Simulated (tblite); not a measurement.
# C2H5Se− (SMILES [CH2-][Se]C): GFN2-xTB

What is the energy change on altering one bond length of C2H5Se− at GFN2-xTB? 

The calculation is run with tblite 0.8.0.

8 further runs of the same task are left out: 8 set aside as unsound or not needed.

### Step 1. The structure to begin with

C2H5Se−: 8 atoms, total charge -1, spin state singlet. SMILES: `[CH2-][Se]C`. The shape was relaxed beforehand at GFN2-xTB. This is one conformer, not always the lowest.

Bond lengths: C1–Se2 1.896 Å, Se2–C3 2.015 Å, C1–H4 1.106 Å, C1–H5 1.106 Å, C3–H6 1.088 Å, C3–H7 1.089 Å, C3–H8 1.089 Å. Angles: C1–Se2–C3 97.5°, Se2–C1–H4 106.2°, Se2–C1–H5 106.2°, Se2–C3–H6 108.0°, Se2–C3–H7 109.9°, Se2–C3–H8 108.0°, H4–C1–H5 105.9°, H6–C3–H7 110.7°, H6–C3–H8 109.5°, H7–C3–H8 110.7°.

### Step 2. The harmonic vibrations at GFN2-xTB

File start.xyz:

```xyz
8
start geometry
C     -1.152204     0.923034    -0.593239
Se     0.679800     0.489730    -0.821194
C      0.816677    -0.867349     0.662054
H     -1.637237     0.735886    -1.569929
H     -1.193042     2.017912    -0.439303
H      0.550197    -0.373991     1.595011
H      1.831080    -1.260768     0.710966
H      0.104739    -1.664454     0.455635
```

File run.py:

```python
import json
import numpy as np
from tblite.interface import Calculator
from tblite.interface import symbols_to_numbers
from ase.data import atomic_masses

symbols = list(map(str, np.loadtxt("start.xyz", skiprows=2, usecols=0, dtype=str, ndmin=1)))
numbers = np.array(symbols_to_numbers(symbols))
positions = np.loadtxt("start.xyz", skiprows=2, usecols=(1, 2, 3), ndmin=2) / 0.529177210903

tb = Calculator("GFN2-xTB", numbers, positions, charge=-1, uhf=0)
tb.set("verbosity", 0)
tb.set("accuracy", 0.01)
sp = tb.singlepoint()
h = 0.005  # bohr
n = positions.size
H, D = np.zeros((n, n)), np.zeros((n, 3))
for a in range(n):
    g, d = [], []
    for sign in (1, -1):
        x = positions.ravel().copy()
        x[a] += sign * h
        tb.update(x.reshape(-1, 3))
        y = tb.singlepoint()
        g.append(y.get('gradient').ravel())
        d.append(y.get('dipole'))
    H[a], D[a] = (g[0] - g[1]) / (2 * h), (d[0] - d[1]) / (2 * h)
mass = np.repeat(atomic_masses[numbers], 3)
H = (H + H.T) / 2 / np.sqrt(np.outer(mass, mass))
# project out translations and rotations
com = positions - atomic_masses[numbers] @ positions / atomic_masses[numbers].sum()
T = [np.tile(v, len(numbers)) for v in np.eye(3)] + [np.cross(com, v).ravel() for v in np.eye(3)]
U, sv, _ = np.linalg.svd((np.array(T) * np.sqrt(mass)).T)
Q = U[:, (sv > 1e-3 * sv.max()).sum():]
w, V = np.linalg.eigh(Q.T @ H @ Q)
freq = np.sign(w) * np.sqrt(np.abs(w)) * 5140.487
inten = (((Q @ V).T / np.sqrt(mass)) @ D) ** 2
inten = inten.sum(axis=1) * 974.88
print(f"E = {sp.get('energy'):.8f} Eh, max gradient {np.abs(sp.get('gradient')).max():.2e} Eh/bohr")
print("mode   frequency/cm^-1   IR/(km/mol)")
for i, (v, s) in enumerate(zip(freq, inten), 1):
    print(f"{i:4d} {v:14.2f} {s:14.3f}")
zpe = freq[freq > 0].sum() / 2 / 219474.63
print(f"imaginary modes: {(freq < -10).sum()}, zero-point energy {zpe:.6f} Eh = {zpe * 27.211386:.4f} eV")
out = {k: np.asarray(sp.get(k)).tolist() for k in ("energy", "gradient", "charges", "dipole", "orbital-energies", "orbital-occupations")}
out.update(symbols=symbols, positions=(positions * 0.529177210903).tolist(), frequencies=freq.tolist(), intensities=inten.tolist(), zpe=zpe)
json.dump(out, open("results.json", "w"))
```

The run is started by

```
$ python run.py
```

Log:

```text
E = -10.13520365 Eh, max gradient 2.18e-05 Eh/bohr
mode   frequency/cm^-1   IR/(km/mol)
   1          89.81          0.415
   2         222.85         14.192
   3         223.03          2.023
   4         402.50        139.933
   5         596.08         26.111
   6         786.66          9.877
   7         793.42         23.619
   8         927.46          8.372
   9        1019.75          0.017
  10        1235.86         59.710
  11        1449.21          0.396
  12        1464.70          0.440
  13        1485.99         65.283
  14        2754.91        262.409
  15        2770.58        342.749
  16        2972.91         47.452
  17        2982.16         56.929
  18        2988.11         62.965
imaginary modes: 0, zero-point energy 0.057332 Eh = 1.5601 eV
```

It took 0.45 s on 1 thread of Intel Xeon at 2.70GHz, shared host.

### Step 3. The distorted shape: energy and forces at GFN2-xTB

File input.xyz:

```xyz
8

C     -1.967299     1.225451    -0.642394
Se    -0.145269     0.763641    -0.896744
C     -0.002909    -0.578619     0.598846
H     -2.471499     1.030801    -1.607804
H     -1.988779     2.322781    -0.506604
H     -0.303939    -0.083059     1.519756
H      1.838350    -1.236400     0.732660
H     -0.687089    -1.398139     0.385966
```

File xtb_job.py:

```python
"""GFN2-xTB energy and gradient with ASE"""
import json
import numpy as np
from ase.io import read
from tblite.ase import TBLite
from ase.units import Hartree
from ase.units import Debye

system = read("input.xyz")
start = system.get_positions()

system.calc = TBLite(
    method="GFN2-xTB",
    charge=-1,
    multiplicity=1,
    accuracy=0.1,
    spin_polarization=1.0,
)
print(f"Energy: {system.get_potential_energy() / Hartree:.6f} Eh")
print(f"Dipole: {np.linalg.norm(system.get_dipole_moment()) / Debye:.4f} D")
for a, q in zip(system, system.get_charges()):
    print(f"{a.symbol}{a.index + 1} {q:+.4f}")
print("Forces (eV/angstrom):")
for a, F in zip(system, system.get_forces()):
    print(f"{a.symbol:<2} {F[0]:11.6f} {F[1]:11.6f} {F[2]:11.6f}")
json.dump(dict(energy=system.get_potential_energy(), forces=system.get_forces().tolist(), dipole=system.get_dipole_moment().tolist(), charges=system.get_charges().tolist(),
               symbols=system.get_chemical_symbols(), start=start.tolist(), final=system.positions.tolist()), open("results.json", "w"))
```

The run is started by

```
$ python xtb_job.py
```

Log:

```text
------------------------------------------------------------
  cycle        total energy    energy error   density error
------------------------------------------------------------
      1     -9.861583796478  -9.9356069E+00   1.7272724E-01
      2     -9.118536338689   7.4304746E-01   2.3309423E-01
      3     -9.923297044687  -8.0476071E-01   1.0577429E-01
      4     -10.01963097371  -9.6333929E-02   7.3927344E-02
      5     -10.02629298056  -6.6620068E-03   6.5926904E-02
      6     -10.02428580867   2.0071719E-03   2.8159753E-02
      7     -10.03324935841  -8.9635497E-03   1.3595978E-02
      8     -10.03417674155  -9.2738314E-04   5.2616670E-03
      9     -10.03419172496  -1.4983404E-05   2.1087632E-03
     10     -10.03419763255  -5.9075894E-06   1.7278056E-03
     11     -10.03420825569  -1.0623146E-05   4.2136642E-04
     12     -10.03420467444   3.5812503E-06   5.9038968E-04
     13     -10.03420853349  -3.8590523E-06   1.3422664E-04
     14     -10.03420871759  -1.8410107E-07   4.9616365E-05
     15     -10.03420873864  -2.1044505E-08   1.7742572E-05
     16     -10.03420873978  -1.1436718E-09   7.3917295E-06
     17     -10.03420873989  -1.0490275E-10   2.8263025E-06
     18     -10.03420873994  -4.8320459E-11   1.1002282E-06
------------------------------------------------------------

 total:                                   0.006 sec
Energy: -10.034209 Eh
Dipole: 4.0739 D
C1 -0.1129
Se2 -0.6333
C3 +0.0238
H4 -0.0475
H5 -0.0480
H6 +0.0235
H7 -0.2274
H8 +0.0219
Forces (eV/angstrom):
C     0.242369    0.224697   -0.368894
Se    0.260056   -0.301774    0.238841
C     1.255148    0.136312   -0.575799
H     0.012461   -0.218741    0.337252
H    -0.025479   -0.267552    0.257174
H     0.392595   -0.100354    0.123481
H    -2.529260    0.763081   -0.026909
H     0.392110   -0.235668    0.014854
```

Wall time 0.75 s (1 thread of Intel Xeon at 2.70GHz, shared host); peak memory 0.087 GiB.

### Step 4. Results

Level: GFN2-xTB.

| quantity | value |
| --- | --- |
| first shape: total energy | -10.13520 Eh |
| first shape: HOMO energy | -3.19 eV |
| first shape: LUMO energy | -0.14 eV |
| first shape: HOMO–LUMO gap | 3.06 eV |
| first shape: largest force on an atom | 0.001 eV/Å |
| first shape: lowest harmonic wavenumber | 90 cm⁻¹ |
| first shape: highest harmonic wavenumber | 2988 cm⁻¹ |
| first shape: zero-point energy | 150.5 kJ/mol |
| distorted shape: total energy | -10.03421 Eh |
| distorted shape: largest force on an atom | 2.642 eV/Å |
| energy change with the C3–H7 bond stretched from 1.089 to 1.960 Å | 2.748 eV |

In words: With the C3–H7 bond stretched from 1.089 to 1.960 Å the energy rises by 2.75 eV (63 kcal/mol). All 18 modes (first shape) are real, so the shape is a minimum at this level. Mulliken charges (distorted shape) run from -0.63 on Se2 to +0.02 on C3.
